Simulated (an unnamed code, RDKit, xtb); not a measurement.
**C4H8OSeSi: ranking a sample of isomers**

A sample of isomers of C4H8OSeSi is drawn. Aim: find which of them has the lowest free energy at 298.15 K, then its properties. The sample is small against all isomers, and the most stable one of this formula need not be in it.

The funnel: GFN2-xTB relaxations, single points with a density functional, relaxations at PBE-D3(BJ)/def2-SVP, harmonic vibrations (at GFN2-xTB), and a last energy at a higher level. All values are calculated.

## Step 1: Drawing up candidates

Isomers were taken from a list of plausible structures; this is a sample, not all of them. That gives 13 candidates.

```
label                     SMILES     spin
 c096    [SiH3]O[C@@H]1CC=C[Se]1  singlet
 c298     C=C([SiH2][SeH])C(C)=O  singlet
 c360         C#C[Si@H](O)C[Se]C  singlet
 c421        C=C[Se]C(=C)O[SiH3]  singlet
 c470  O=C([SiH3])[C@@H]1CC[Se]1  singlet
 c566        C=C[Si@@H]1OCC[Se]1  singlet
 c581       [SiH3]O/C=C1/CC[Se]1  singlet
 c757     C=C(C)[Si@H]([SeH])C=O  singlet
 c795       C=C(C=O)[SiH2]C[SeH]  singlet
 c887       C#C[SiH2]C[Se@](C)=O  singlet
 c929        C=C1CO[Si@@H]1[Se]C  singlet
 c954         C#C[Si@H](O)[Se]CC  singlet
 c956    O[SiH2][Se][C@@H]1C=CC1  singlet
```

Candidates are built by distance geometry, with a force field where one applies, in up to four conformers (letters a to d).

## Step 2: Search with GFN2-xTB

All 42 starts are relaxed the same way. One of them, c470a (taken from a list of plausible isomers, embedded by distance geometry and UFF), in full:

start.xyz reads:

```xyz
15
c470a
C     -0.191449     0.948576    -0.525255
C      1.301486     1.375450    -0.313019
C      2.185053     0.223839     0.013585
C      2.602312     0.691116     1.392479
O     -0.772753     0.362680     0.398178
Se     1.541293     2.354565     1.322851
Si    -1.125646     1.380212    -2.058381
H     -2.192714     2.165687    -1.715756
H     -0.198815     2.052410    -2.964614
H     -1.533513     0.102070    -2.650459
H      1.643606     1.985857    -1.212576
H      1.652105    -0.762771     0.101259
H      3.016744     0.195104    -0.689725
H      2.238552     0.066287     2.196536
H      3.661264     0.954947     1.458827
```

Command:

```sh
$ xtb start.xyz --gfn 2 --opt
```

The log of the run, shortened:

```text
* xtb version 6.7.1
[...]
          :  # basis functions                  48          :
[...]
          :  # electrons                        40          :
[...]
          :  Hamiltonian                  GFN2-xTB          :
[...]
          :  net charge                          0          :
          :  unpaired electrons                  0          :
[...]
   *** convergence criteria satisfied after 13 iterations ***
[...]
   *** GEOMETRY OPTIMIZATION CONVERGED AFTER 32 ITERATIONS ***
[...]
   *** convergence criteria satisfied after 3 iterations ***
[...]
         ::                     SUMMARY                     ::
         :::::::::::::::::::::::::::::::::::::::::::::::::::::
         :: total energy             -21.567686911148 Eh    ::
         :: gradient norm              0.000740961553 Eh/a0 ::
         :: HOMO-LUMO gap              2.175138242797 eV    ::
         ::.................................................::
         :: SCC energy               -21.776653263371 Eh    ::
         :: -> isotropic ES            0.036608497548 Eh    ::
         :: -> anisotropic ES          0.001939262431 Eh    ::
         :: -> anisotropic XC          0.008004386291 Eh    ::
         :: -> dispersion             -0.012819234355 Eh    ::
         :: repulsion energy           0.208966352223 Eh    ::
         :: add. restraining           0.000000000000 Eh    ::
         :: total charge               0.000000000000 e     ::
         :::::::::::::::::::::::::::::::::::::::::::::::::::::
[...]
        20        2.0000           -0.3647870              -9.9264 (HOMO)
        21                         -0.2848521              -7.7512 (LUMO)
[...]
     #   Z          covCN         q      C6AA      α(0)
     1   6          2.793     0.115    25.457     8.265
     2   6          3.886    -0.009    20.687     6.466
     3   6          4.108    -0.045    21.299     6.555
     4   6          3.831    -0.022    20.935     6.510
     5   8          0.861    -0.369    21.066     6.154
     6  34          2.316    -0.129   240.107    27.000
     7  14          3.639     0.431    99.343    19.115
     8   1          0.920    -0.062     4.387     3.276
     9   1          0.918    -0.082     4.969     3.486
    10   1          0.918    -0.074     4.727     3.400
    11   1          0.924     0.040     2.447     2.446
    12   1          0.924     0.053     2.284     2.363
    13   1          0.925     0.039     2.458     2.452
    14   1          0.925     0.060     2.193     2.316
[...]
     #   Z sym  total        # sym  WBO       # sym  WBO       # sym  WBO
 ---------------------------------------------------------------------------
     1   6      3.857 --     5      1.868     2      1.019     7      0.802
     2   6      3.978 --     1      1.019     3      1.002    11      0.957
                             6      0.942
     3   6      3.994 --     4      1.016     2      1.002    13      0.981
                            12      0.973
     4   6      3.981 --     3      1.016     6      1.014    15      0.969
                            14      0.969
     5   8      2.091 --     1      1.868
     6  34      2.194 --     4      1.014     2      0.942
     7  14      3.584 --     8      0.901    10      0.899     9      0.890
                             1      0.802
     8   1      0.996 --     7      0.901
     9   1      0.993 --     7      0.890
[...]
molecular dipole:
                 x           y           z       tot (Debye)
 q only:        0.250       0.365      -0.614
   full:        0.487      -0.090      -0.488       1.767
molecular quadrupole (traceless):
[...]
          | TOTAL ENERGY              -21.567686911148 Eh   |
          | GRADIENT NORM               0.000740961553 Eh/α |
          | HOMO-LUMO GAP               2.175138242797 eV   |
           -------------------------------------------------
[...]
```

## Step 3: What the search left

42 of the 42 relaxations converged; 1 ended on a minimum already found. 41 distinct structures remain, the lowest 22 here:

```csv
label,start,SMILES after,spin,energy (kcal/mol)
c096b,drawn,[SiH3]O[C@@H]1CC=C[Se]1,singlet,0.0
c566c,drawn,C=C[Si@@H]1OCC[Se]1,singlet,0.3
c096a,drawn,[SiH3]O[C@@H]1CC=C[Se]1,singlet,0.4
c566a,drawn,C=C[Si@@H]1OCC[Se]1,singlet,0.8
c566b,drawn,C=C[Si@@H]1OCC[Se]1,singlet,0.9
c566d,drawn,C=C[Si@@H]1OCC[Se]1,singlet,1.0
c956d,drawn,O[SiH2][Se][C@@H]1C=CC1,singlet,8.8
c956b,drawn,O[SiH2][Se][C@@H]1C=CC1,singlet,9.0
c956c,drawn,O[SiH2][Se][C@@H]1C=CC1,singlet,9.7
c956a,drawn,O[SiH2][Se][C@@H]1C=CC1,singlet,9.7
c581b,drawn,[SiH3]O/C=C1/CC[Se]1,singlet,10.0
c581a,drawn,[SiH3]O/C=C1/CC[Se]1,singlet,11.3
c929a,drawn,C=C1CO[Si@@H]1[Se]C,singlet,17.7
c929b,drawn,C=C1CO[Si@@H]1[Se]C,singlet,18.1
c954b,drawn,C#C[Si@H](O)[Se]CC,singlet,24.5
c954a,drawn,C#C[Si@H](O)[Se]CC,singlet,25.7
c421c,drawn,C=C[Se]C(=C)O[SiH3],singlet,25.9
c954c,drawn,C#C[Si@H](O)[Se]CC,singlet,26.2
c954d,drawn,C#C[Si@H](O)[Se]CC,singlet,27.0
c421a,drawn,C=C[Se]C(=C)O[SiH3],singlet,27.1
c421b,drawn,C=C[Se]C(=C)O[SiH3],singlet,27.1
c298c,drawn,C=C([SiH2][SeH])C(C)=O,singlet,31.1
```

## Step 4: Single points on the low minima

A choice of the minima (the low ones first, few conformers of a pattern, up to a cap) and the lowest that fell apart get a single point at r2SCAN-D4/def2-SVP on the tight-binding geometry, and one at HF/STO-3G for comparison. The lowest singlets are also tried as triplets at the same geometry (label ending in t). Within 30 kcal/mol but not screened, among others: c566b, c566d, c956c, c956a, c954c, c954d, c421b. The first, c096b:

input.yaml reads:

```yaml
basis:
  gaussian: {orbitals: def2-SVP}
crystal:
  periodic: [false, false, false]
  atoms:
    - {symbol: C, position_ang: [-0.315873, 0.305720, -1.212297]}
    - {symbol: C, position_ang: [-0.946650, -0.090255, 0.127925]}
    - {symbol: C, position_ang: [-1.349388, 1.130796, 0.893285]}
    - {symbol: C, position_ang: [-0.855522, 2.296619, 0.504731]}
    - {symbol: O, position_ang: [-1.227078, 0.172817, -2.225733]}
    - {symbol: Se, position_ang: [0.269243, 2.220793, -1.014572]}
    - {symbol: Si, position_ang: [-0.999956, 0.234764, -3.835747]}
    - {symbol: H, position_ang: [-0.541077, 1.559561, -4.255325]}
    - {symbol: H, position_ang: [0.009433, -0.756635, -4.224596]}
    - {symbol: H, position_ang: [-2.353139, -0.099789, -4.243377]}
    - {symbol: H, position_ang: [0.592230, -0.270599, -1.431657]}
    - {symbol: H, position_ang: [-0.238095, -0.676053, 0.720444]}
    - {symbol: H, position_ang: [-1.814879, -0.719704, -0.082125]}
    - {symbol: H, position_ang: [-2.010171, 1.021678, 1.738514]}
    - {symbol: H, position_ang: [-1.036741, 3.253194, 0.963352]}
total_charge: 0
scf: {lower_state_search: off}
hamiltonian: {xc: {name: r2SCAN}, dispersion: d4}
```

Command:

```sh
$ dft run input.yaml --threads 4 --pin off --max-ram 7830MiB --events-out events.jsonl --progress --plain --runs-dir runs
```

The log of the run, shortened:

```text
Warning: RAYON_NUM_THREADS=4 ignored (pool sized by the plan → 4); use --threads N
Functional definition: r2SCAN
  name "r2SCAN"
[...]
1781 factors; their error is unknown
[...]
mean field -79532.83697511 eV, -2922.7778495423 hartree, gradient 3.2e-6 eV, S^2 0.000000; 0 other end points of the search recorded, 0 dependent functions left out
reference -79532.83698712 eV, -2922.7778499835 hartree; 44, 44 occupied and 116, 116 virtual orbitals, 1781 factors
Total energy: -79532.95189056 eV, -2922.7820726070 hartree
Checks for a lower state left out: stability, starts, cluster_reference, orbital_swaps, neighbouring_geometries, increment
```

It took 2.5 s on 4 threads of Arm Neoverse V1, shared host; peak memory 0.24 GiB.

Relative energies in kcal/mol, each column from its lowest structure that stays in one piece:

```
 label                   SMILES     spin  GFN2-xTB  HF/STO-3G  r2SCAN-D4/def2-SVP
 c566a      C=C[Si@@H]1OCC[Se]1  singlet       0.8        0.1                 0.0
 c566c      C=C[Si@@H]1OCC[Se]1  singlet       0.3        0.0                 0.3
 c929b      C=C1CO[Si@@H]1[Se]C  singlet      18.1       21.6                18.1
 c954b       C#C[Si@H](O)[Se]CC  singlet      24.5       39.0                20.1
 c954a       C#C[Si@H](O)[Se]CC  singlet      25.7       39.3                21.5
 c929a      C=C1CO[Si@@H]1[Se]C  singlet      17.7       24.3                21.6
 c956d  O[SiH2][Se][C@@H]1C=CC1  singlet       8.8       44.1                23.1
 c956b  O[SiH2][Se][C@@H]1C=CC1  singlet       9.0       45.8                26.7
 c096b  [SiH3]O[C@@H]1CC=C[Se]1  singlet       0.0       27.9                27.7
 c096a  [SiH3]O[C@@H]1CC=C[Se]1  singlet       0.4       28.8                29.7
 c581a     [SiH3]O/C=C1/CC[Se]1  singlet      11.3       42.3                41.9
 c581b     [SiH3]O/C=C1/CC[Se]1  singlet      10.0       42.6                42.6
 c421c      C=C[Se]C(=C)O[SiH3]  singlet      25.9       69.0                50.0
 c421a      C=C[Se]C(=C)O[SiH3]  singlet      27.1       72.1                50.7
c566at      C=C[Si@@H]1OCC[Se]1  triplet         –          –                90.6
c929bt      C=C1CO[Si@@H]1[Se]C  triplet         –          –               107.8
```

Measured from c566a, GFN2-xTB misplaces c581b by 33 kcal/mol against r2SCAN-D4/def2-SVP, so minima dropped on its energies alone could hide the lowest isomer.

## Step 5: Relaxing the best candidates

3 candidates are relaxed at PBE-D3(BJ)/def2-SVP (chosen among the lowest in one piece, one conformer a pattern). The first, c566a:

input.yaml reads:

```yaml
crystal:
  periodic: [false, false, false]
  atoms:
    - {symbol: C, position_ang: [-2.872086, 0.788955, -2.853733]}
    - {symbol: C, position_ang: [-1.720653, 1.417744, -3.028350]}
    - {symbol: C, position_ang: [0.085610, -0.449077, 0.048717]}
    - {symbol: C, position_ang: [-0.294722, 0.799962, 0.826019]}
    - {symbol: O, position_ang: [-0.344067, -0.361776, -1.276951]}
    - {symbol: Se, position_ang: [0.239888, 2.375266, -0.236589]}
    - {symbol: Si, position_ang: [-0.149943, 1.044315, -2.073062]}
    - {symbol: H, position_ang: [-3.758305, 1.035833, -3.418359]}
    - {symbol: H, position_ang: [-2.971509, -0.011962, -2.138769]}
    - {symbol: H, position_ang: [-1.652731, 2.213083, -3.757574]}
    - {symbol: H, position_ang: [1.066668, 1.029223, -2.882091]}
    - {symbol: H, position_ang: [-0.388911, -1.330525, 0.492631]}
    - {symbol: H, position_ang: [1.173513, -0.586905, 0.070765]}
    - {symbol: H, position_ang: [-1.374689, 0.859149, 0.968040]}
    - {symbol: H, position_ang: [0.205883, 0.839674, 1.791301]}
basis:
  gaussian:
    orbitals: def2-SVP
hamiltonian:
  xc: pbe
  dispersion: d3bj
scf:
  lower_state_search: off
relax:
  f_tol: 0.006
```

Command:

```sh
$ dft run input.yaml --threads 4 --pin off --max-ram 7830MiB --events-out events.jsonl --progress --plain --runs-dir runs
```

The log of the run, shortened:

```text
Warning: RAYON_NUM_THREADS=4 ignored (pool sized by the plan → 4); use --threads N
[...]
Functional definition: PBE
  name "PBE"
[...]
1781 factors; their error is unknown
[...]
mean field -79516.56884780 eV, -2922.1800068903 hartree, gradient 5.8e-6 eV, S^2 0.000000; 0 other end points of the search recorded, 0 dependent functions left out
[...]
reference -79516.56888635 eV, -2922.1800083071 hartree; 44, 44 occupied and 116, 116 virtual orbitals, 1781 factors
relax step   1: F+E_penalty+E_count = -79517.00984381 eV  Δ(F+E_penalty+E_count) = +0.000e0 eV  max|allowed force component| = 1.657e0 eV/Å  Δτ_max = 0.0000 Å  (22 SCF iters, accepted)
[...]
relax step   4: F+E_penalty+E_count = -79517.21033545 eV  Δ(F+E_penalty+E_count) = -1.510e-2 eV  max|allowed force component| = 3.520e-1 eV/Å  Δτ_max = 0.0945 Å  (21 SCF iters, accepted)
[...]
Atom 6 at    -0.101681     1.076220    -2.105381 Å, force     0.000521     0.002863     0.000631 eV/Å
Atom 7 at    -3.762979     0.959479    -3.321045 Å, force    -0.000941    -0.000778     0.000068 eV/Å
Atom 8 at    -2.790455    -0.187788    -2.191264 Å, force     0.000557    -0.001290     0.002079 eV/Å
Atom 9 at    -1.756125     2.380870    -3.609977 Å, force     0.002162     0.003012    -0.000621 eV/Å
Atom 10 at     1.039469     1.081588    -3.084467 Å, force     0.002318    -0.000398     0.000898 eV/Å
Atom 11 at    -0.529205    -1.317229     0.515164 Å, force     0.000774     0.000485     0.000546 eV/Å
Atom 12 at     1.122368    -0.682037     0.182763 Å, force    -0.001311    -0.002966     0.001868 eV/Å
Atom 13 at    -1.416953     0.964010     0.864103 Å, force    -0.003824     0.002804     0.000250 eV/Å
Atom 14 at     0.128208     0.876645     1.794824 Å, force    -0.000172    -0.001437    -0.000285 eV/Å
Dipole moment:    -0.183087    -0.121862     0.135693 e Å
Checks for a lower state left out: stability, starts, cluster_reference, orbital_swaps, neighbouring_geometries, increment
```

Wall time 23 s (4 threads of Arm Neoverse V1, shared host); peak memory 0.24 GiB.

Energy change by step (eV): 0.0000, -0.1688, -0.1854, -0.2005, -0.2108, -0.2108, -0.2129, -0.2144, -0.2148, -0.2153, -0.2155, -0.2155, -0.2155.

After the run. Bond lengths: C1–C2 1.349 Å, C3–C4 1.527 Å, C3–O5 1.422 Å, C4–Se6 1.999 Å, C2–Si7 1.867 Å, O5–Si7 1.696 Å, Se6–Si7 2.309 Å, C1–H8 1.104 Å, C1–H9 1.103 Å, C2–H10 1.106 Å, Si7–H11 1.504 Å, C3–H12 1.113 Å, C3–H13 1.115 Å, C4–H14 1.108 Å, C4–H15 1.107 Å. Some angles: C1–C2–Si7 122.0°, C3–C4–Se6 108.6°, C4–C3–O5 111.3°, C3–O5–Si7 117.4°, C4–Se6–Si7 84.6°, C2–Si7–O5 107.4°, C2–Si7–Se6 116.3°, O5–Si7–Se6 98.2°, C1–C2–H10 119.1°, Si7–C2–H10 118.9°.

## Step 6: The relaxed candidates

| label | spin | r2SCAN-D4/def2-SVP (kcal/mol) | PBE-D3(BJ)/def2-SVP, relaxed (kcal/mol) | time |
| --- | --- | --- | --- | --- |
| c566a | singlet | 0.0 | 0.0 | 23 s |
| c929b | singlet | 18.1 | 16.4 | 28 s |
| c954b | singlet | 20.1 | 21.5 | 36 s |

c566a: Bond lengths: C1–C2 1.349 Å, C3–C4 1.527 Å, C3–O5 1.422 Å, C4–Se6 1.999 Å, C2–Si7 1.867 Å, O5–Si7 1.696 Å, Se6–Si7 2.309 Å, C1–H8 1.104 Å, C1–H9 1.103 Å, C2–H10 1.106 Å, Si7–H11 1.504 Å, C3–H12 1.113 Å, C3–H13 1.115 Å, C4–H14 1.108 Å, C4–H15 1.107 Å. Some angles: C1–C2–Si7 122.0°, C3–C4–Se6 108.6°, C4–C3–O5 111.3°, C3–O5–Si7 117.4°, C4–Se6–Si7 84.6°, C2–Si7–O5 107.4°, C2–Si7–Se6 116.3°, O5–Si7–Se6 98.2°, C1–C2–H10 119.1°, Si7–C2–H10 118.9°.

c929b: Bond lengths: C1–C2 1.341 Å, C2–C3 1.525 Å, C3–O5 1.454 Å, C4–Se6 1.980 Å, C2–Si7 1.887 Å, O5–Si7 1.723 Å, Se6–Si7 2.269 Å, C1–H8 1.105 Å, C1–H9 1.102 Å, C3–H10 1.115 Å, C3–H11 1.115 Å, Si7–H12 1.503 Å, C4–H13 1.105 Å, C4–H14 1.105 Å, C4–H15 1.106 Å. Some angles: C1–C2–C3 131.9°, C1–C2–Si7 142.1°, C3–C2–Si7 85.9°, C2–C3–O5 100.7°, C3–O5–Si7 94.5°, C4–Se6–Si7 94.9°, C2–Si7–O5 78.8°, C2–Si7–Se6 119.3°, O5–Si7–Se6 115.6°, C2–C1–H8 122.1°.

c954b: Bond lengths: C1–C2 1.230 Å, C3–C4 1.520 Å, C3–Se6 1.993 Å, C2–Si7 1.844 Å, O5–Si7 1.678 Å, Se6–Si7 2.298 Å, C1–H8 1.083 Å, Si7–H9 1.494 Å, O5–H10 0.975 Å, C3–H11 1.107 Å, C3–H12 1.108 Å, C4–H13 1.108 Å, C4–H14 1.108 Å, C4–H15 1.111 Å. Some angles: C1–C2–Si7 179.2°, C4–C3–Se6 114.0°, C3–Se6–Si7 100.3°, C2–Si7–O5 113.0°, C2–Si7–Se6 107.6°, O5–Si7–Se6 108.9°, C2–C1–H8 179.3°, C3–C4–H13 111.2°, C3–C4–H14 111.7°, C3–C4–H15 110.1°.

## Step 7: Harmonic analysis of the finalists

The lowest few in one piece go on as finalists. In this search the thermal terms come from GFN2-xTB at its own nearest minimum. The first, c566a:

start.xyz reads:

```xyz
15
c566a
C     -2.809476     0.718991    -2.819598
C     -1.707474     1.483225    -2.965519
C      0.034368    -0.470725     0.063736
C     -0.320412     0.828189     0.783522
O     -0.311976    -0.409324    -1.314131
Se     0.426270     2.360844    -0.260737
Si    -0.101681     1.076220    -2.105381
H     -3.762979     0.959479    -3.321045
H     -2.790455    -0.187788    -2.191264
H     -1.756125     2.380870    -3.609977
H      1.039469     1.081588    -3.084467
H     -0.529205    -1.317229     0.515164
H      1.122368    -0.682037     0.182763
H     -1.416953     0.964010     0.864103
H      0.128208     0.876645     1.794824
```

Command:

```sh
$ xtb start.xyz --gfn 2 --ohess tight
```

The log of the run, shortened:

```text
* xtb version 6.7.1
[...]
          :  # basis functions                  48          :
[...]
          :  # electrons                        40          :
[...]
          :  Hamiltonian                  GFN2-xTB          :
[...]
          :  net charge                          0          :
          :  unpaired electrons                  0          :
[...]
   *** convergence criteria satisfied after 15 iterations ***
[...]
   *** GEOMETRY OPTIMIZATION CONVERGED AFTER 15 ITERATIONS ***
[...]
   *** convergence criteria satisfied after 3 iterations ***
[...]
         ::                     SUMMARY                     ::
         :::::::::::::::::::::::::::::::::::::::::::::::::::::
         :: total energy             -21.642272282076 Eh    ::
         :: gradient norm              0.000209114012 Eh/a0 ::
         :: HOMO-LUMO gap              3.177377672829 eV    ::
         ::.................................................::
         :: SCC energy               -21.881993626016 Eh    ::
         :: -> isotropic ES            0.039744144847 Eh    ::
         :: -> anisotropic ES          0.001660812894 Eh    ::
         :: -> anisotropic XC          0.005857063457 Eh    ::
         :: -> dispersion             -0.012231370686 Eh    ::
         :: repulsion energy           0.239721343939 Eh    ::
         :: add. restraining           0.000000000000 Eh    ::
         :: total charge              -0.000000000000 e     ::
         :::::::::::::::::::::::::::::::::::::::::::::::::::::
[...]
        20        2.0000           -0.3648583              -9.9283 (HOMO)
        21                         -0.2480919              -6.7509 (LUMO)
[...]
molecular dipole:
                 x           y           z       tot (Debye)
 q only:       -0.173      -0.530      -0.304
   full:       -0.408      -1.014      -0.189       2.819
molecular quadrupole (traceless):
[...]
          | TOTAL ENERGY              -21.642272282108 Eh   |
          | TOTAL ENTHALPY            -21.522404944438 Eh   |
          | TOTAL FREE ENERGY         -21.567305596449 Eh   |
          | GRADIENT NORM               0.000209216384 Eh/α |
[...]
```

## Step 8: Thermal terms of the finalists

As xtb prints them, at 298.15 K, with its own treatment of low modes:

```
label               SMILES     spin  lowest mode (cm⁻¹)  zero-point (kcal/mol)  G − E (kcal/mol)
c566a  C=C[Si@@H]1OCC[Se]1  singlet                  46                   69.0              47.0
c929b  C=C1CO[Si@@H]1[Se]C  singlet                  30                   67.9              45.3
c954b   C#C[Si@H](O)[Se]CC  singlet                  33                   66.5              43.1
```

[end of part 1 of 2]
